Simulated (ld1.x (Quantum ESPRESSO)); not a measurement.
# Pseudopotential generation for hafnium: ultrasoft, LDA (PW92)

Do these settings give a usable potential? It is generated, then checked for transferability, scattering, ghosts and hardness.

Program: ld1.x (Quantum ESPRESSO) 7.5. Reference atom: LDA (PW92), scalar-relativistic, spherical and spin-unpolarised. All values are calculated.

## Step 1: Starting point

Typed settings, in words:

| Quantity | Value |
| --- | --- |
| element | hafnium (Hf, Z = 72) |
| type | ultrasoft |
| frozen core | [Kr] 4d10 4f14 |
| valence charge | 12 |
| reference configuration | 5s2 5p6 5d2 6s2 6p0 |
| partial waves | 5s (bound): rcut 1.45, rcutus 1.55 bohr; 6s (bound): rcut 1.45, rcutus 1.55 bohr; 5p (bound): rcut 1.90, rcutus 2.10 bohr; 6p (bound, empty): rcut 1.90, rcutus 2.10 bohr; 5d (bound): rcut 1.95, rcutus 2.25 bohr; 5d channel at 2.55 Ry: rcut 1.95, rcutus 2.25 bohr |
| local potential | all-electron potential smoothed inside 1.70 bohr (lloc = -1) |
| core correction | Bessel-smoothed model core inside 0.70 bohr |
| augmentation charge | built from norm-conserving waves at rcut, not smoothed further |

The outer shells as boxes (Hund's rule for the drawing; the calculation is spin-unpolarised):

```
[Kr] core
4d [↑↓][↑↓][↑↓][↑↓][↑↓]
4f [↑↓][↑↓][↑↓][↑↓][↑↓][↑↓][↑↓]
5s [↑↓]
5p [↑↓][↑↓][↑↓]
5d [↑ ][↑ ][  ][  ][  ]
6s [↑↓]
6p [  ][  ][  ]
```

## Step 2: The generation run

Contents of Hf.in:

```
 &input
   title='Hf', zed=72., rel=1, dft='PW', iswitch=3,
   config='[Xe] 4f14 5d2 6s2 6p0',
   nld=3, rlderiv=2.45, eminld=-7.0, emaxld=5.0, deld=0.02
 /
 &inputp
   pseudotype=3, tm=.true., lloc=-1, rcloc=1.70,
   nlcc=.true., new_core_ps=.true., rcore=0.70,
   file_pseudopw='Hf.UPF', file_wfcaegen='ae.wfc', file_wfcncgen='nc.wfc', file_beta='beta', file_chi='chi', file_wfcusgen='us.wfc'
 /
6
5S  1  0   2.00   0.00  1.45  1.55  0.0
6S  2  0   2.00   0.00  1.45  1.55  0.0
5P  2  1   6.00   0.00  1.90  2.10  0.0
6P  3  1   0.00   0.00  1.90  2.10  0.0
5D  3  2   2.00   0.00  1.95  2.25  0.0
5D  3  2   0.00   2.55  1.95  2.25  0.0
 &test
   configts(1)='5s2 5p6 5d2 6s2 6p0'
 /
```

Run with:

```
$ ld1.x < Hf.in > Hf.out
```

The output, Hf.out (without the banner and most projector matrices):

```text
     Program LD1 v.7.5
     --------------------------- All-electron run ----------------------------

     Hf
     scalar relativistic calculation

     atomic number is 72.00
     dft =PW   lsd =0 sic =0 latt =0  beta=0.20 tr2=1.0E-14
     Exchange-correlation= PW
                           (   1   4   0   0   0   0   0)
     mesh =1271 r(mesh) =  99.31870 a.u. xmin = -7.00 dx = 0.01250
     1 Ry =  13.60569312 eV, c = 137.03599908

     n l     nl                  e(Ry)          e(Ha)          e(eV)
     1 0     1S 1( 2.00)     -4794.4767     -2397.2383    -65232.1784
     2 0     2S 1( 2.00)      -820.0299      -410.0149    -11157.0750
     2 1     2P 1( 6.00)      -720.3073      -360.1536     -9800.2800
     3 0     3S 1( 2.00)      -186.8050       -93.4025     -2541.6118
     3 1     3P 1( 6.00)      -157.0185       -78.5092     -2136.3452
     4 0     4S 1( 2.00)       -37.5852       -18.7926      -511.3722
     4 1     4P 1( 6.00)       -27.8086       -13.9043      -378.3547
     3 2     3D 1(10.00)      -121.7040       -60.8520     -1655.8670
     5 0     5S 1( 2.00)        -4.9373        -2.4686       -67.1748
     5 1     5P 1( 6.00)        -2.6250        -1.3125       -35.7152
     4 2     4D 1(10.00)       -15.1749        -7.5875      -206.4652
     4 3     4F 1(14.00)        -1.2520        -0.6260       -17.0338
     5 2     5D 1( 2.00)        -0.2110        -0.1055        -2.8701
     6 0     6S 1( 2.00)        -0.3867        -0.1934        -5.2615
     6 1     6P 1( 0.00)        -0.1077        -0.0538        -1.4650

     final scf error:  6.3E-15 reached in  24 iterations

     Etot =  -30138.398915 Ry,  -15069.199457 Ha, -410053.806855 eV

     Ekin =   33018.478184 Ry,   16509.239092 Ha,  449239.281555 eV
     Encl =  -74371.835083 Ry,  -37185.917542 Ha,-1011880.365136 eV
     Eh   =   11812.090163 Ry,    5906.045081 Ha,  160711.673893 eV
     Exc  =    -597.132178 Ry,    -298.566089 Ha,   -8124.397167 eV

     normalization and overlap integrals

     s(1S/1S) =  1.000000  <r> =   0.0190  <r2> =    0.0005  r(max) =   0.0120
     s(2S/2S) =  1.000000  <r> =   0.0804  <r2> =    0.0076  r(max) =   0.0679
     s(2P/2P) =  1.000000  <r> =   0.0717  <r2> =    0.0063  r(max) =   0.0556
     s(3S/3S) =  1.000000  <r> =   0.2088  <r2> =    0.0499  r(max) =   0.1917
     s(3P/3P) =  1.000000  <r> =   0.2087  <r2> =    0.0505  r(max) =   0.1893
     s(4S/4S) =  1.000000  <r> =   0.4685  <r2> =    0.2479  r(max) =   0.4375
     s(4P/4P) =  1.000000  <r> =   0.4979  <r2> =    0.2822  r(max) =   0.4599
     s(3D/3D) =  1.000000  <r> =   0.1890  <r2> =    0.0419  r(max) =   0.1550
     s(5S/5S) =  1.000000  <r> =   1.1343  <r2> =    1.4489  r(max) =   1.0109
     s(5P/5P) =  1.000000  <r> =   1.3430  <r2> =    2.0539  r(max) =   1.1599
     s(4D/4D) =  1.000000  <r> =   0.5354  <r2> =    0.3327  r(max) =   0.4716
     s(4F/4F) =  1.000000  <r> =   0.6772  <r2> =    0.5954  r(max) =   0.4542
     s(5D/5D) =  1.000000  <r> =   2.4918  <r2> =    7.7766  r(max) =   1.7089
     s(6S/6S) =  1.000000  <r> =   3.4246  <r2> =   13.3846  r(max) =   2.8888
     s(6P/6P) =  1.000000  <r> =   5.0299  <r2> =   29.4243  r(max) =   4.0484

     ------------------------ End of All-electron run ------------------------

     --------------------- Generating US pseudopotential ---------------------

      Generating local potential from pseudized AE potential:
      Matching radius rcloc =   1.7000

      Local pseudo, rcloc= 1.688 Estimated cut-off energy=     8.77 Ry

      Computing core charge for nlcc:

       r > 0.70 : true rho core
      Core charge pseudized with two Bessel functions
      Integrated core pseudo-charge :  40.64

      Wfc   5S  rcut= 1.453  Using Troullier-Martins method
      Wfc-us  5S rcutus= 1.566  Estimated cut-off energy=    21.56 Ry

      Wfc   6S  rcut= 1.453  Using Troullier-Martins method
      Wfc-us  6S rcutus= 1.566  Estimated cut-off energy=    40.45 Ry

      Wfc   5P  rcut= 1.912  Using Troullier-Martins method
      Wfc-us  5P rcutus= 2.113  Estimated cut-off energy=    19.08 Ry

      Wfc   6P  rcut= 1.912  Using Troullier-Martins method
      Wfc-us  6P rcutus= 2.113  Estimated cut-off energy=    35.22 Ry

      Wfc   5D  rcut= 1.961  Using Troullier-Martins method
      Wfc-us  5D rcutus= 2.278  Estimated cut-off energy=    21.88 Ry
     Message from routine find_coeff:
     giving up minimization, the error is still 0.1186E+03

      Wfc   5D  rcut= 1.961  Using Troullier-Martins method
      Wfc-us  5D rcutus= 2.278  Estimated cut-off energy=    39.73 Ry

     ------------------- End of pseudopotential generation -------------------

     [... the all-electron block is printed once more ...]


     Computing logarithmic derivative in   2.44026
     Computing logarithmic derivative in   2.44026
     Computing the partial wave expansion
     R is outside the sphere for l=    0 j= 0.00
     R is outside the sphere for l=    0 j= 0.00
     R is outside the sphere for l=    1 j= 0.00
     R is outside the sphere for l=    1 j= 0.00
     R is outside the sphere for l=    2 j= 0.00
     R is outside the sphere for l=    2 j= 0.00

     ---------------------- Testing the pseudopotential ----------------------

     Hf
     scalar relativistic calculation

     atomic number is 72.00   valence charge is 12.00
     dft =PW   lsd =0 sic =0 latt =0  beta=0.20 tr2=1.0E-14
     mesh =1271 r(mesh) =  99.31870 xmin = -7.00 dx = 0.01250

     n l     nl             e AE (Ry)        e PS (Ry)    De AE-PS (Ry)
     1 0     5S   1( 2.00)       -4.93725       -4.98293        0.04568  !
     2 1     5P   1( 6.00)       -2.62502       -2.67306        0.04804  !
     3 2     5D   1( 2.00)       -0.21095       -0.25577        0.04481  !
     2 0     6S   1( 2.00)       -0.38671       -0.33196       -0.05475  !
     3 1     6P   1( 0.00)       -0.10768       -0.07222       -0.03546  !

     eps = 2.9E-15  iter = 22

     Etot =  -30138.398915 Ry,  -15069.199457 Ha, -410053.806855 eV
     Etotps =  -276.429042 Ry,    -138.214521 Ha,   -3761.008722 eV

     Ekin =      31.236014 Ry,      15.618007 Ha,     424.987625 eV
     Encl =    -194.642108 Ry,     -97.321054 Ha,   -2648.240787 eV
     Ehrt =      74.876203 Ry,      37.438101 Ha,    1018.742634 eV
     Ecxc =    -194.428258 Ry,     -97.214129 Ha,   -2645.331206 eV
     (Ecc =    -176.357788 Ry,     -88.178894 Ha,   -2399.469949 eV)
     Epseu=       6.529106 Ry,       3.264553 Ha,      88.833011 eV

     ---------------------- End of pseudopotential test ----------------------
```

It took 1.4 s on 1 thread of Neoverse-V1, shared host. (Generation and the later configuration tests together.)

Partial waves on a coarse radial grid (AE all-electron, PS pseudo):

```csv
r (bohr),6p AE,6p PS,5s AE,5s PS
0.113,-0.0528,-0.0160,0.2251,0.3226
0.225,-0.0162,-0.0610,0.0770,0.6223
0.338,0.1014,-0.1280,-0.5566,0.8862
0.450,0.0985,-0.2052,-0.4540,1.0955
0.563,0.0191,-0.2812,0.0404,1.2450
0.675,-0.0716,-0.3431,0.5333,1.3286
0.788,-0.1430,-0.3828,0.8807,1.3506
0.900,-0.1845,-0.3945,1.0610,1.3181
1.013,-0.1984,-0.3777,1.1127,1.2418
1.125,-0.1896,-0.3363,1.0773,1.1365
1.238,-0.1641,-0.2759,0.9908,1.0136
1.350,-0.1275,-0.2057,0.8808,0.8872
1.463,-0.0835,-0.1319,0.7628,0.7635
1.575,-0.0362,-0.0619,0.6493,0.6493
1.688,0.0129,0.0021,0.5440,0.5440
1.800,0.0612,0.0581,0.4516,0.4516
1.913,0.1085,0.1081,0.3709,0.3709
2.025,0.1530,0.1530,0.3032,0.3032
2.138,0.1952,0.1952,0.2458,0.2458
2.250,0.2340,0.2340,0.1988,0.1988
2.363,0.2699,0.2699,0.1598,0.1598
2.475,0.3022,0.3022,0.1283,0.1283
2.588,0.3317,0.3317,0.1025,0.1025
2.700,0.3579,0.3579,0.0819,0.0819
2.813,0.3814,0.3814,0.0651,0.0651
2.925,0.4018,0.4018,0.0518,0.0518
```

## Step 3: Transferability test

Contents of Hf.test.in:

```
 &input
   title='Hf', zed=72., rel=1, dft='PW', iswitch=2,
   config='[Xe] 4f14 5d2 6s2 6p0'
 /
 &test
   file_pseudo='Hf.UPF', nconf=10,
   configts(1)='5s2 5p6 5d2 6s2 6p0',
   configts(2)='5s2 5p6 5d2 6s1 6p0',
   configts(3)='5s2 5p6 5d2 6s0 6p0',
   configts(4)='5s2 5p6 5d1 6s0 6p0',
   configts(5)='5s2 5p6 5d2 6s0 6p2',
   configts(6)='5s2 5p6 5d2 6s1 6p1',
   configts(7)='5s2 5p6 5d3 6s0 6p0',
   configts(8)='5s2 5p6 5d2 6s1.5 6p0',
   configts(9)='5s2 5p6 5d2 6s2 6p0', lsdts(9)=1,
   configts(10)='5s2 5p6 5d2 6s1 6p0', lsdts(10)=1
 /
```

Run with:

```
$ ld1.x < Hf.test.in > Hf.test.out
```

Hf.test.out, the pseudopotential blocks:

```text
     ---------------------- Testing the pseudopotential ----------------------

     Hf
     scalar relativistic calculation

     atomic number is 72.00   valence charge is 12.00
     dft =PW   lsd =0 sic =0 latt =0  beta=0.20 tr2=1.0E-14
     mesh =1271 r(mesh) =  99.31870 xmin = -7.00 dx = 0.01250

     n l     nl             e AE (Ry)        e PS (Ry)    De AE-PS (Ry)
     1 0     5S   1( 2.00)       -4.93725       -4.98293        0.04568  !
     2 1     5P   1( 6.00)       -2.62502       -2.67306        0.04804  !
     3 2     5D   1( 2.00)       -0.21095       -0.25577        0.04481  !
     2 0     6S   1( 2.00)       -0.38671       -0.33196       -0.05475  !
     3 1     6P   1( 0.00)       -0.10768       -0.07222       -0.03546  !

     eps = 2.8E-15  iter = 22

     Etot =  -30138.398915 Ry,  -15069.199457 Ha, -410053.806854 eV
     Etotps =  -276.429042 Ry,    -138.214521 Ha,   -3761.008722 eV

     Ekin =      31.236014 Ry,      15.618007 Ha,     424.987625 eV
     Encl =    -194.642108 Ry,     -97.321054 Ha,   -2648.240787 eV
     Ehrt =      74.876203 Ry,      37.438101 Ha,    1018.742634 eV
     Ecxc =    -194.428258 Ry,     -97.214129 Ha,   -2645.331206 eV
     (Ecc =    -176.357788 Ry,     -88.178894 Ha,   -2399.469949 eV)
     Epseu=       6.529106 Ry,       3.264553 Ha,      88.833011 eV

     ---------------------- End of pseudopotential test ----------------------
```

9 tests gave no usable energy difference (5s2 5p6 5d2 6s1 6p0; 5s2 5p6 5d2 6s0 6p0; 5s2 5p6 5d1 6s0 6p0; 5s2 5p6 5d2 6s0 6p2; others); the test run stopped with "negative rho".

## Step 4: Logarithmic derivatives

Taken from the files of the generation run. The phase is arctan(r·u′/u) with u = r·R, unwrapped, with energies in Ry. A pole is an energy at which the radial function vanishes at the test radius. The pseudo phase is shifted by a multiple of π to meet the all-electron one at the reference energy. Levels narrower than the energy grid can be missing from the poles. Left out: p, d, where the overlap operator is not positive , so their phases aren't trusted. The last column is the largest difference on the grid between −1 and +1 Ry.

```tsv
channel	radius (bohr)	reference (Ry)	poles AE	poles PS	window around the reference with phases within 0.05 rad (Ry)	largest difference near zero (rad)
s	2.44	-0.39	-4.86, 3.76	-4.90, -0.13	not even at the reference energy	2.389
```

Phases (rad) along the scan:

| E (Ry) | s AE | s PS |
| --- | --- | --- |
| -7.00 | 1.390 | 1.391 |
| -6.48 | 1.377 | 1.378 |
| -5.96 | 1.357 | 1.357 |
| -5.44 | 1.308 | 1.302 |
| -4.92 | -1.438 | -1.546 |
| -4.40 | -1.736 | -1.736 |
| -3.88 | -1.777 | -1.772 |
| -3.36 | -1.808 | -1.799 |
| -2.84 | -1.841 | -1.826 |
| -2.32 | -1.884 | -1.859 |
| -1.80 | -1.944 | -1.901 |
| -1.28 | -2.040 | -1.960 |
| -0.76 | -2.217 | -2.050 |
| -0.24 | -2.618 | -2.253 |
| 0.28 | -3.449 | -5.555 |
| 0.80 | -4.103 | -6.064 |
| 1.32 | -4.381 | -6.749 |
| 1.84 | -4.517 | -7.207 |
| 2.36 | -4.596 | -7.440 |
| 2.88 | -4.649 | -7.568 |
| 3.40 | -4.689 | -7.647 |
| 3.92 | -4.722 | -7.701 |
| 4.44 | -4.751 | -7.741 |
| 4.96 | -4.779 | -7.771 |

## Step 5: Cutoff and ghost test in a Bessel basis

This step uses the generator's waves and projectors in a separate script. Basis: spherical Bessel functions vanishing at 20 bohr, q² up to the cutoff; potential fixed at the reference.

Even at 400 Ry an occupied level stays 742 mRy from its reference, so no cutoffs are read; the levels have long settled, so the basis size isn't the cause: the level found isn't the valence state, or the test fails for this file. The overlap operator is not positive in p, d (lowest eigenvalue -1.196), so the test is not defined there. The ghost test is not conclusive.

## Step 6: Summary of results

| quantity | value |
| --- | --- |
| cutoffs | not determined |
| bound ghosts | not determined |
| largest miss of a reference level | 745 meV (6s) |
| configuration tests | no usable energy difference |
| largest phase difference near zero energy, channels read | 2.389 rad |
| lowest eigenvalue of the overlap (Bessel basis) | -1.196 (d) |

In words: The overlap operator is not positive definite in p, d, so a plane-wave run would break down once the basis is large enough. Already in the reference configuration the 6s level is off by 745 meV. The test run broke off, so later configurations gave nothing; no test gave an energy difference. Even at 400 Ry an occupied level stays 742 mRy from its reference, so no cutoffs are read; the levels have long settled, so the basis size isn't the cause: the level found isn't the valence state, or the test fails for this file. Ghosts could not be judged. Near zero energy the largest phase difference among the channels read is 2.39 rad, in the s channel. These are tests on the free atom; a crystal test is still owed.
